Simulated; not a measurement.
# Be3Cd2S: what a guessed cell relaxes into

Where does this trial cell of Be3Cd2S go when cell and atoms are let free?

Method: DFT PBE, scalar-relativistic, plane waves, PAW.

### Step 1. Starting point

The structure is trigonal, space group R-3m (No. 166). The conventional cell has a = 5.155 Å, b = 5.155 Å, c = 12.862 Å, α = 90.00°, β = 90.00°, γ = 120.00°. Be (site symmetry 2/m) has 4 Be at 2.58 Å and 2 S at 2.61 Å and 6 Cd at 3.04 to 3.07 Å in its first shell of neighbours. Cd (site symmetry 3m) has 3 S at 3.02 Å and 9 Be at 3.04 to 3.07 Å and 4 Cd at 3.17 to 3.21 Å in its first shell of neighbours. S (site symmetry -3m) is surrounded by 6 Be at 2.61 Å and 6 Cd at 3.02 Å.

Structure file:

```xyz
6
Lattice="2.5777 1.4883 4.2873 -2.5777 1.4883 4.2873 0.0000 -2.9765 4.2873" Properties=species:S:1:pos:R:3 pbc="T T T"
Be   -1.2889   -0.7441    4.2873
Be    1.2889   -0.7441    4.2873
Be    0.0000    1.4883    4.2873
Cd    0.0000    0.0000    1.6048
Cd    0.0000    0.0000   11.2572
S     0.0000    0.0000    6.4310
```

The cell is invented: species swapped into a database cell of Ti2Be3Ga (R-3m, No. 166), with Cd on the Ti sites and S on the Ga sites. The dimensions are guesses.

### Step 2. The guess as it stands, on a coarse mesh

Input file input.yaml:

```yaml
crystal:
  lattice:
    - [2.57773519, 1.48825611, 4.28732953]
    - [-2.57773519, 1.48825611, 4.28732953]
    - [0.0, -2.97651222, 4.28732953]
  atoms:
    - { symbol: Be, position: [0.0, 0.5, 0.5] }
    - { symbol: Be, position: [0.5, 0.0, 0.5] }
    - { symbol: Be, position: [0.5, 0.5, 0.0] }
    - { symbol: Cd, position: [0.12476867, 0.12476867, 0.12476867] }
    - { symbol: Cd, position: [0.87523133, 0.87523133, 0.87523133] }
    - { symbol: S, position: [0.5, 0.5, 0.5] }
basis:
  ecutwfc: 420
kpoints:
  mp_grid: { grid: [6, 6, 6] }
hamiltonian:
  xc: pbe
scf:
  occupations: { method: gaussian, width: 0.1 }
  lower_state_search: "off"
output:
  forces: true
  stress: true
  eigenvalues: true
```

On the command line:

```bash
$ dft run input.yaml --threads 1 --pin off --max-ram 2560MiB --backend cpu --events-out ev --progress --plain --runs-dir out
```

Standard output, cut to the lines that bear on the results:

```text
[...]
SCF converged after 7 iterations
Free energy (F): -17686.208663 eV
[...]
E sigma→0 (E₀):  -17686.202032 eV
Entropy (-TS):   -0.013262 eV (-2.210 meV/atom)
Fermi energy:    9.797240 eV
[...]
--- Forces (eV/Å), atoms counted from 1 ---
  atom   1  Be     0.00000000     0.00000000    -0.00000000
  atom   2  Be     0.00000000     0.00000000     0.00000000
  atom   3  Be     0.00000000    -0.00000000     0.00000000
  atom   4  Cd     0.00000000    -0.00000000    -0.46900024
  atom   5  Cd     0.00000000     0.00000000     0.46900024
  atom   6  S      0.00000000     0.00000000     0.00000000
[...]
--- Stress (GPa, compression-positive) ---
       -6.085039       0.000000      -0.000000
        0.000000      -6.085039       0.000000
       -0.000000       0.000000     -10.109717
  P = ⅓ Tr σ = -7.4266 GPa (-74.266 kbar)
--- Band table (eV; the first three rows and the last of 32) ---
[...]
```

It took 4.9 s on 1 thread of Arm Neoverse V2, shared host; peak memory 0.38 GiB.

Read-out: pressure -7.4 GPa, largest force 0.47 eV/Å, gap on this mesh none (metal). A guess like this is first relaxed loosely on the coarse mesh.

### Step 3. A loose first relaxation

Changes to input.yaml since step 2:

```diff
@@ -25 +25,6 @@
   eigenvalues: true
+relax:
+  adjacent_minimum: "off"
+  f_tol: 0.04
+  max_steps: 70
+  cell: { stress_tol: 0.4 }
```

On the command line:

```bash
$ dft run input.yaml --threads 1 --pin off --max-ram 2560MiB --backend cpu --events-out ev --progress --plain --runs-dir out
```

Standard output:

```text
Warning: RAYON_NUM_THREADS=1 ignored (pool sized by the plan → 1); use --threads N
Engine: dft, aarch64-unknown-linux-gnu
Pseudopotentials: kind: paw
Pseudopotential: Be, paw, valence charge 2, recommended cutoff 420 eV (normal), Be.paw
Pseudopotential: Cd, paw, valence charge 20, recommended cutoff 420 eV (normal), Cd.paw
Pseudopotential: S, paw, valence charge 6, recommended cutoff 420 eV (normal), S.paw
Functional definition: PBE
  parameter kappa = 0.804
  parameter beta = 0.06672455060314922
  exchange = pbe_x(kappa = kappa, mu = beta*pi^2/3)
  correlation = pbe_c(beta = beta)
Crystal: 6 atoms, lattice volume = 98.686 Å³
Basis set: ecut = 420 eV, 1929 PW (Γ), exchange–correlation on 72×72×72 points (8 copies of the dense FFT grid, shifted against one another)
Bands: 32, of which v1, the nominal top of the filled ones, is band 26 counted from 1 (25 counted from 0)
Symmetry: 12 space group operations
Space group: R-3m (ITA 166), of the structure as read, at distance tolerance 4.6e-5 Å
k-points: 32 of 216
Non-local potential: Be, projectors of the file, l = 0: 2, l = 1: 2, l = 2: 1
Non-local potential: Cd, projectors of the file, l = 0: 3, l = 1: 2, l = 2: 2, l = 3: 1
Non-local potential: S, projectors of the file, l = 0: 2, l = 1: 2, l = 2: 2
PAW form: soft (Blöchl's): semilocal exchange-correlation on the pseudo side does not see the compensation charge
PAW one-centre angular grid: Be, 110 points (default); XC on 64 Gauss nodes
PAW one-centre angular grid: Cd, 590 points (default); XC on 64 Gauss nodes
PAW one-centre angular grid: S, 110 points (default); XC on 64 Gauss nodes
Initial density: superposition of atomic densities (neutral atoms: chi_scale 0, normalization atom), corrected by the library's trained network
Initial wavefunctions: pseudopotential atomic-orbital guess
Functional: x = pbe(κ = 0.804, μ = 0.2195149727645171), c = pbe(β = 0.06672455060314922)
SCF iter   1: F=—  HF=-17686.211353 eV  |F-HF|=—  |Δ(HF+E_count)|=         —  Δρ=2.70e-3  dr2=1.15e-2  ethr=1.77e-3  ⟨swp⟩=6.7  Hψ=4319  notcnv=0
preconditioner: auto → Kerker (q_TF=auto, 2.452 Å⁻¹)  [metal: Δε(μ)=0.047 eV  Ē_g=9.587 eV  σ=0.100 eV  W_gap=0.26  n_scr=26 (ndim 8)  ℏωp=22.4 eV  f_vac=0.000  D(μ)=2.60/eV (n_scr^D=14)]
SCF iter   2: F=—  HF=-17686.210053 eV  |F-HF|=—  |Δ(HF+E_count)|=   1.30e-3  Δρ=1.79e-3  dr2=6.45e-3  ethr=2.20e-5  ⟨swp⟩=1.0  Hψ=1280  notcnv=0
SCF iter   3: F=—  HF=-17686.208784 eV  |F-HF|=—  |Δ(HF+E_count)|=   1.27e-3  Δρ=5.86e-4  dr2=5.09e-4  ethr=1.24e-5  ⟨swp⟩=2.0  Hψ=1208  notcnv=0
SCF iter   4: F=—  HF=-17686.208665 eV  |F-HF|=—  |Δ(HF+E_count)|=   1.19e-4  Δρ=2.40e-4  dr2=8.27e-5  ethr=9.80e-7  ⟨swp⟩=2.0  Hψ=1197  notcnv=0
SCF iter   5: F=—  HF=-17686.208665 eV  |F-HF|=—  |Δ(HF+E_count)|=   3.03e-7  Δρ=5.29e-5  dr2=7.62e-6  ethr=1.59e-7  ⟨swp⟩=2.0  Hψ=1569  notcnv=0
SCF iter   6: F=—  HF=-17686.208663 eV  |F-HF|=—  |Δ(HF+E_count)|=   1.62e-6  Δρ=2.43e-5  dr2=5.39e-7  ethr=1.46e-8  ⟨swp⟩=2.0  Hψ=1182  notcnv=0
SCF iter   7: F=-17686.208663 eV  HF=-17686.208663 eV  |F-HF|=2.16e-8  |Δ(HF+E_count)|=   1.61e-7  Δρ=4.69e-6  dr2=3.62e-8  ethr=1.92e-10  ⟨swp⟩=7.5  Hψ=4115  notcnv=0
SCF 1 converged in 7 iterations: F = -17686.208663 eV  dr2 = 3.62e-8
relax step   1: F+E_penalty+E_count = -17686.20866311 eV  Δ(F+E_penalty+E_count) = +0.000e0 eV  max|allowed force component| = 4.690e-1 eV/Å  Δτ_max = 0.0000 Å  P = -7.427 GPa  Ω = 98.686 Å³  (7 SCF iters, dr2 threshold 1.00e-7 eV, accepted)
Crystal: 6 atoms, lattice volume = 88.674 Å³
Basis set: ecut = 420 eV, 1783 PW (Γ), exchange–correlation on 72×72×72 points (8 copies of the dense FFT grid, shifted against one another)
Initial density: handed on by an earlier stage of this run
Initial wavefunctions: those handed on with the density
iter 1 solved again at ethr=2.54e-4 eV; its pass at ethr=3.10e-3 eV (dr2=1.32e-1 eV) is discarded
SCF iter   1: F=—  HF=-17686.664476 eV  |F-HF|=—  |Δ(HF+E_count)|=         —  Δρ=8.23e-3  dr2=1.36e-1  ethr=2.54e-4  ⟨swp⟩=1.0  Hψ=4959  notcnv=0
preconditioner: auto → Kerker (q_TF=auto, 2.496 Å⁻¹)  [metal: Δε(μ)=0.016 eV  Ē_g=9.981 eV  σ=0.100 eV  W_gap=0.09  n_scr=14 (ndim 8)  ℏωp=23.7 eV  f_vac=0.000  D(μ)=1.42/eV (n_scr^D=8)]
SCF iter   2: F=—  HF=-17686.636369 eV  |F-HF|=—  |Δ(HF+E_count)|=   2.81e-2  Δρ=4.51e-3  dr2=4.78e-2  ethr=2.54e-4  ⟨swp⟩=1.0  Hψ=1025  notcnv=0
SCF iter   3: F=—  HF=-17686.622455 eV  |F-HF|=—  |Δ(HF+E_count)|=   1.39e-2  Δρ=8.99e-4  dr2=1.51e-3  ethr=9.19e-5  ⟨swp⟩=2.0  Hψ=1257  notcnv=0
SCF iter   4: F=—  HF=-17686.622114 eV  |F-HF|=—  |Δ(HF+E_count)|=   3.41e-4  Δρ=3.75e-4  dr2=9.71e-5  ethr=2.90e-6  ⟨swp⟩=2.2  Hψ=1616  notcnv=0
SCF iter   5: F=—  HF=-17686.622073 eV  |F-HF|=—  |Δ(HF+E_count)|=   4.14e-5  Δρ=1.07e-4  dr2=6.49e-6  ethr=1.87e-7  ⟨swp⟩=2.0  Hψ=1591  notcnv=0
SCF iter   6: F=—  HF=-17686.622073 eV  |F-HF|=—  |Δ(HF+E_count)|=   2.14e-7  Δρ=2.37e-5  dr2=7.28e-7  ethr=1.15e-9  ⟨swp⟩=6.2  Hψ=4461  notcnv=0
SCF iter   7: F=-17686.622073 eV  HF=-17686.622073 eV  |F-HF|=2.18e-8  |Δ(HF+E_count)|=   7.18e-8  Δρ=7.12e-6  dr2=5.50e-8  ethr=1.15e-9  ⟨swp⟩=4.1  Hψ=2931  notcnv=0
SCF 2 converged in 7 iterations: F = -17686.622073 eV  dr2 = 5.50e-8
relax step   2: F+E_penalty+E_count = -17686.62207323 eV  Δ(F+E_penalty+E_count) = -4.134e-1 eV  max|allowed force component| = 1.575e-1 eV/Å  Δτ_max = 0.0987 Å  P = -1.628 GPa  Ω = 88.674 Å³  energy of the carried Pulay correction = +2.478e-3 eV  (7 SCF iters, dr2 threshold 6.00e-7 eV, accepted)
Crystal: 6 atoms, lattice volume = 85.323 Å³
Basis set: ecut = 420 eV, 1681 PW (Γ), exchange–correlation on 72×72×72 points (8 copies of the dense FFT grid, shifted against one another)
iter 1 solved again at ethr=2.28e-5 eV; its pass at ethr=3.10e-3 eV (dr2=1.18e-2 eV) is discarded
SCF iter   1: F=—  HF=-17686.680711 eV  |F-HF|=—  |Δ(HF+E_count)|=         —  Δρ=4.10e-3  dr2=1.26e-2  ethr=2.28e-5  ⟨swp⟩=1.2  Hψ=4978  notcnv=0
preconditioner: auto → Kerker (q_TF=auto, 2.512 Å⁻¹)  [metal: Δε(μ)=0.061 eV  Ē_g=10.302 eV  σ=0.100 eV  W_gap=0.33  n_scr=20 (ndim 8)  ℏωp=24.1 eV  f_vac=0.000  D(μ)=1.85/eV (n_scr^D=14)]
SCF iter   2: F=—  HF=-17686.678208 eV  |F-HF|=—  |Δ(HF+E_count)|=   2.50e-3  Δρ=2.18e-3  dr2=3.69e-3  ethr=2.28e-5  ⟨swp⟩=2.0  Hψ=1528  notcnv=0
SCF iter   3: F=—  HF=-17686.677511 eV  |F-HF|=—  |Δ(HF+E_count)|=   6.97e-4  Δρ=5.41e-4  dr2=2.51e-4  ethr=7.09e-6  ⟨swp⟩=2.0  Hψ=1415  notcnv=0
SCF iter   4: F=—  HF=-17686.677483 eV  |F-HF|=—  |Δ(HF+E_count)|=   2.76e-5  Δρ=1.85e-4  dr2=2.35e-5  ethr=4.83e-7  ⟨swp⟩=2.0  Hψ=1351  notcnv=0
SCF iter   5: F=—  HF=-17686.677479 eV  |F-HF|=—  |Δ(HF+E_count)|=   4.73e-6  Δρ=3.32e-5  dr2=7.03e-7  ethr=4.51e-8  ⟨swp⟩=2.2  Hψ=1652  notcnv=0
SCF iter   6: F=-17686.677479 eV  HF=-17686.677479 eV  |F-HF|=1.47e-8  |Δ(HF+E_count)|=   8.60e-8  Δρ=6.87e-6  dr2=3.86e-8  ethr=1.15e-9  ⟨swp⟩=5.0  Hψ=3792  notcnv=0
SCF 3 converged in 6 iterations: F = -17686.677479 eV  dr2 = 3.86e-8
relax step   3: F+E_penalty+E_count = -17686.67747861 eV  Δ(F+E_penalty+E_count) = -5.541e-2 eV  max|allowed force component| = 6.528e-1 eV/Å  Δτ_max = 0.0469 Å  P = +1.430 GPa  Ω = 85.323 Å³  energy of the carried Pulay correction = +3.368e-3 eV  (6 SCF iters, dr2 threshold 6.00e-7 eV, accepted)
[... 11 lines left out ...]
relax step   4: F+E_penalty+E_count = -17686.85006169 eV  Δ(F+E_penalty+E_count) = -1.726e-1 eV  max|allowed force component| = 6.509e-1 eV/Å  Δτ_max = 0.0733 Å  P = +3.122 GPa  Ω = 83.278 Å³  energy of the carried Pulay correction = +3.927e-3 eV  (6 SCF iters, dr2 threshold 6.00e-7 eV, accepted)
[... 11 lines left out ...]
relax step   5: F+E_penalty+E_count = -17687.01942501 eV  Δ(F+E_penalty+E_count) = -1.694e-1 eV  max|allowed force component| = 6.768e-1 eV/Å  Δτ_max = 0.0641 Å  P = +2.576 GPa  Ω = 84.214 Å³  energy of the carried Pulay correction = +3.670e-3 eV  (6 SCF iters, dr2 threshold 6.00e-7 eV, accepted)
[... 11 lines left out ...]
relax step   6: F+E_penalty+E_count = -17687.03223431 eV  Δ(F+E_penalty+E_count) = -1.281e-2 eV  max|allowed force component| = 4.141e-1 eV/Å  Δτ_max = 0.1615 Å  P = -3.074 GPa  Ω = 91.290 Å³  energy of the carried Pulay correction = +1.805e-3 eV  (6 SCF iters, dr2 threshold 6.00e-7 eV, accepted)
[... 11 lines left out ...]
relax step   7: F+E_penalty+E_count = -17687.09815657 eV  Δ(F+E_penalty+E_count) = -6.592e-2 eV  max|allowed force component| = 6.938e-2 eV/Å  Δτ_max = 0.0743 Å  P = -0.102 GPa  Ω = 87.270 Å³  energy of the carried Pulay correction = +2.847e-3 eV  (6 SCF iters, dr2 threshold 6.00e-7 eV, accepted)
[... 8 lines left out ...]
relax step   8: F+E_penalty+E_count = -17687.09882319 eV  Δ(F+E_penalty+E_count) = -6.666e-4 eV  max|allowed force component| = 1.242e-2 eV/Å  Δτ_max = 0.0064 Å  P = +0.035 GPa  Ω = 87.033 Å³  energy of the carried Pulay correction = +2.910e-3 eV  (4 SCF iters, dr2 threshold 3.01e-7 eV, accepted)
Basis set: ecut = 420 eV, 1673 PW (Γ), exchange–correlation on 64×64×64 points (8 copies of the dense FFT grid, shifted against one another)
Initial wavefunctions: pseudopotential atomic-orbital guess (no wavefunctions were taken with the density)
iter 1 solved again at ethr=1.56e-7 eV; its pass at ethr=3.10e-3 eV (dr2=8.10e-5 eV) is discarded
SCF iter   1: F=—  HF=-17687.097584 eV  |F-HF|=—  |Δ(HF+E_count)|=         —  Δρ=2.30e-4  dr2=6.58e-6  ethr=1.56e-7  ⟨swp⟩=3.0  Hψ=6643  notcnv=0
preconditioner: auto → Kerker (q_TF=auto, 2.504 Å⁻¹)  [metal: Δε(μ)=0.033 eV  Ē_g=10.276 eV  σ=0.100 eV  W_gap=0.19  n_scr=20 (ndim 8)  ℏωp=23.9 eV  f_vac=0.000  D(μ)=1.38/eV (n_scr^D=6)]
SCF iter   2: F=—  HF=-17687.097499 eV  |F-HF|=—  |Δ(HF+E_count)|=   8.45e-5  Δρ=1.16e-4  dr2=1.77e-6  ethr=1.27e-8  ⟨swp⟩=2.1  Hψ=1612  notcnv=0
SCF iter   3: F=—  HF=-17687.097496 eV  |F-HF|=—  |Δ(HF+E_count)|=   3.71e-6  Δρ=2.44e-5  dr2=1.09e-7  ethr=3.40e-9  ⟨swp⟩=2.1  Hψ=1567  notcnv=0
SCF iter   4: F=—  HF=-17687.097496 eV  |F-HF|=—  |Δ(HF+E_count)|=   1.47e-7  Δρ=2.51e-6  dr2=5.96e-9  ethr=2.09e-10  ⟨swp⟩=2.0  Hψ=1560  notcnv=0
SCF iter   5: F=-17687.097496 eV  HF=-17687.097496 eV  |F-HF|=1.20e-10  |Δ(HF+E_count)|=  2.00e-10  Δρ=3.40e-7  dr2=2.12e-10  ethr=7.38e-12  ⟨swp⟩=4.1  Hψ=3064  notcnv=0
SCF 9 converged in 5 iterations: F = -17687.097496 eV  dr2 = 2.12e-10
relax step   9: F+E_penalty+E_count = -17687.09749588 eV  Δ(F+E_penalty+E_count) = +1.327e-3 eV  max|allowed force component| = 1.210e-2 eV/Å  Δτ_max = 0.0000 Å  P = +0.022 GPa  Ω = 87.033 Å³  stress off target by 1.22e-1 GPa  SCF on the basis re-selected at this cell (its energy is not comparable with the rows above)  (5 SCF iters)
basis re-selected at this cell: Δ(F+E_penalty+E_count) = +1.327e-3 eV, ΔP = -0.013 GPa vs the last step (what re-selecting the basis moved, of the pressure what is left beyond the Pulay correction that the steps carried, after the strain that the cell walked since its last selection, with what the two solves' SCF thresholds leave and, on support functions, any second-order correction that the steps lacked; it is no measure of the basis error at this ecutwfc). The dense FFT grid was sized anew with the basis: this SCF ran on 32×32×32 points, the steps before it on 36×36×36, so part of this shift can come from that change (see relax.cell in the input reference). This SCF's stress stands 1.22e-1 GPa from its target on what of the cell is left free (relax.cell.stress_tol is 4.00e-1 GPa) and its largest allowed force component is 1.21e-2 eV/Å (relax.f_tol is 4.00e-2 eV/Å): within both
SCF converged after 5 iterations
Free energy (F): -17687.097496 eV
Harris-Foulkes:  -17687.097496 eV  (|F-HF|=1.20e-10)
Internal energy: -17687.090610 eV  (E = F + TS)
E sigma→0 (E₀):  -17687.094053 eV
Entropy (-TS):   -0.006886 eV (-1.148 meV/atom)
Fermi energy:    11.622705 eV
--- Per-component energies (eV) ---
  E_band       = -851.193337
  E_kinetic    = 1171.763873
  E_local      = -7502.589838  (includes V_loc(G=0)·N_el)
  E_nonlocal   = 104.686969
  E_hartree    = 3525.045426
  E_xc         = -508.816286
  E_vxc        = -592.114836  (∫ρ·V_xc dr)
  E_paw        = -8941.224515  (= ΣΔE_a)
  E_vpaw       = -1083.031307  (= ΣTr[D̂ρ^β])
  E_aug_tail   = 0.000027  (compensation charges beyond the density's cutoff)
  E_ewald      = -5535.956267
  E_smearing   = -0.006886  (= −TS)
  E_closure    = 0.000000  (closes the sum)
  Σ components = -17687.097496   (vs F -17687.097496, Δ=0.00e0)
--- Forces (eV/Å), atoms counted from 1 ---
  atom   1  Be    -0.00000000     0.00000000     0.00000000
  atom   2  Be    -0.00000000     0.00000000    -0.00000000
  atom   3  Be    -0.00000000     0.00000000     0.00000000
  atom   4  Cd    -0.00000000     0.00000000    -0.01209502
  atom   5  Cd     0.00000000    -0.00000000     0.01209502
  atom   6  S      0.00000000     0.00000000    -0.00000000
  max |Σ_I F_I| component: 4.63e-18 eV/Å
--- Stress (GPa, compression-positive) ---
        0.093469       0.000000      -0.000000
        0.000000       0.093469      -0.000000
       -0.000000       0.000000      -0.121997
  P = ⅓ Tr σ = 0.0216 GPa (0.216 kbar)
--- Band table (eV; the first three rows and the last of 32) ---
  k-point 0: bands = ["-91.5500", "-91.5452", "-52.6343", "-52.5935", "-52.5935", "-52.5887", "-52.5887", "-52.5835", "-3.1686", "1.8645", "2.0149", "2.0149", "2.3410", "2.3410", "2.4467", "2.4467", "2.8352", "2.8352", "2.8732", "4.8259", "5.0886", "6.5192", "6.5192", "9.9979", "10.8084", "10.8084", "12.5142", "12.6423", "12.6423", "14.2704", "14.2704", "15.1485"]
  k-point 1: bands = ["-91.5499", "-91.5452", "-52.6344", "-52.5942", "-52.5937", "-52.5886", "-52.5881", "-52.5834", "-3.1204", "1.8564", "2.0039", "2.0709", "2.2856", "2.3106", "2.4410", "2.5309", "2.7761", "2.8407", "2.9000", "4.3750", "5.2575", "6.4616", "6.8015", "9.4306", "11.0274", "11.1787", "11.8771", "11.9991", "13.7894", "14.1456", "15.3136", "15.3889"]
  k-point 2: bands = ["-91.5497", "-91.5454", "-52.6345", "-52.5952", "-52.5940", "-52.5883", "-52.5872", "-52.5832", "-3.0199", "1.8642", "1.9895", "2.1656", "2.2158", "2.3046", "2.3755", "2.6631", "2.6989", "2.8423", "2.9261", "3.8274", "5.3310", "6.3479", "7.0182", "9.5576", "10.3469", "10.9652", "12.1180", "12.7840", "13.3866", "14.3872", "14.9819", "15.9529"]
  k-point 31: bands = ["-91.5490", "-91.5461", "-52.6348", "-52.5979", "-52.5979", "-52.5844", "-52.5844", "-52.5832", "-2.9068", "1.8754", "2.1318", "2.1318", "2.2561", "2.2561", "2.5788", "2.5788", "2.8252", "2.8252", "2.8958", "3.6308", "5.8644", "6.6699", "6.6699", "8.6645", "8.6645", "9.4458", "11.9015", "13.5598", "13.8995", "13.8995", "15.5127", "15.5127"]
--- Relaxed structure (8 steps of the walk, 8 accepted, 1 SCFs on fresh bases) ---
  F+E_penalty+E_count = -17687.09749588 eV   max|allowed force component| = 1.210e-2 eV/Å   (the final SCF, on the basis selected at the relaxed cell)
  cell:  # Å, volume = 87.0333 Å³
    - [2.690925351850989, 1.553606476260357, 3.4696977398271485]
    - [-2.690925351850989, 1.553606476260357, 3.4696977398271485]
    - [-4.7375937055185395e-33, -3.107212952520714, 3.4696977398271485]
  atoms:
    - { symbol: Be, position: [-5.551115123125783e-17, 0.49999999999999994, 0.4999999999999999] }
    - { symbol: Be, position: [0.49999999999999994, -5.551115123125783e-17, 0.4999999999999999] }
    - { symbol: Be, position: [0.4999999999999999, 0.4999999999999999, 0.0] }
    - { symbol: Cd, position: [0.13142017025380573, 0.13142017025380573, 0.13142017025380573] }
    - { symbol: Cd, position: [0.868579829746194, 0.868579829746194, 0.868579829746194] }
    - { symbol: S, position: [0.4999999999999999, 0.4999999999999999, 0.4999999999999999] }
```

Wall time 49 s (1 thread of Arm Neoverse V2, shared host); peak memory 0.41 GiB.

Relaxation path:

```
step  E - E(step 1) (eV/cell)  largest force component (eV/Å)  pressure (GPa)  volume (Å³)
   1                   0.0000                          0.4690           -7.43        98.69
   2                  -0.4134                          0.1575           -1.63        88.67
   3                  -0.4688                          0.6528            1.43        85.32
   4                  -0.6414                          0.6509            3.12        83.28
   5                  -0.8108                          0.6768            2.58        84.21
   6                  -0.8236                          0.4141           -3.07        91.29
   7                  -0.8895                          0.0694           -0.10        87.27
   8                  -0.8902                          0.0124            0.03        87.03
   9                  -0.8888                          0.0121            0.02        87.03
```

Step 1 is the start. Step 9 repeats the geometry before it on a plane-wave basis chosen anew for that cell, so its energy need not be comparable with the rows above.

Lengths and angles in the start's conventional setting:

|  | before | after | change |
| --- | --- | --- | --- |
| a (Å) | 5.155 | 5.382 | +4.4 % |
| b (Å) | 5.155 | 5.382 | +4.4 % |
| c (Å) | 12.862 | 10.409 | -19.1 % |
| volume (Å³/atom) | 16.45 | 14.51 | -11.8 % |
| shortest distance (Å) | 2.578 | 2.329 | -9.7 % |
| space group (0.01 Å) | R-3m | R-3m | same |

Forces and stress were held to the start's 12 operations: a distortion of lower symmetry was not tested.

[end of part 1 of 2]
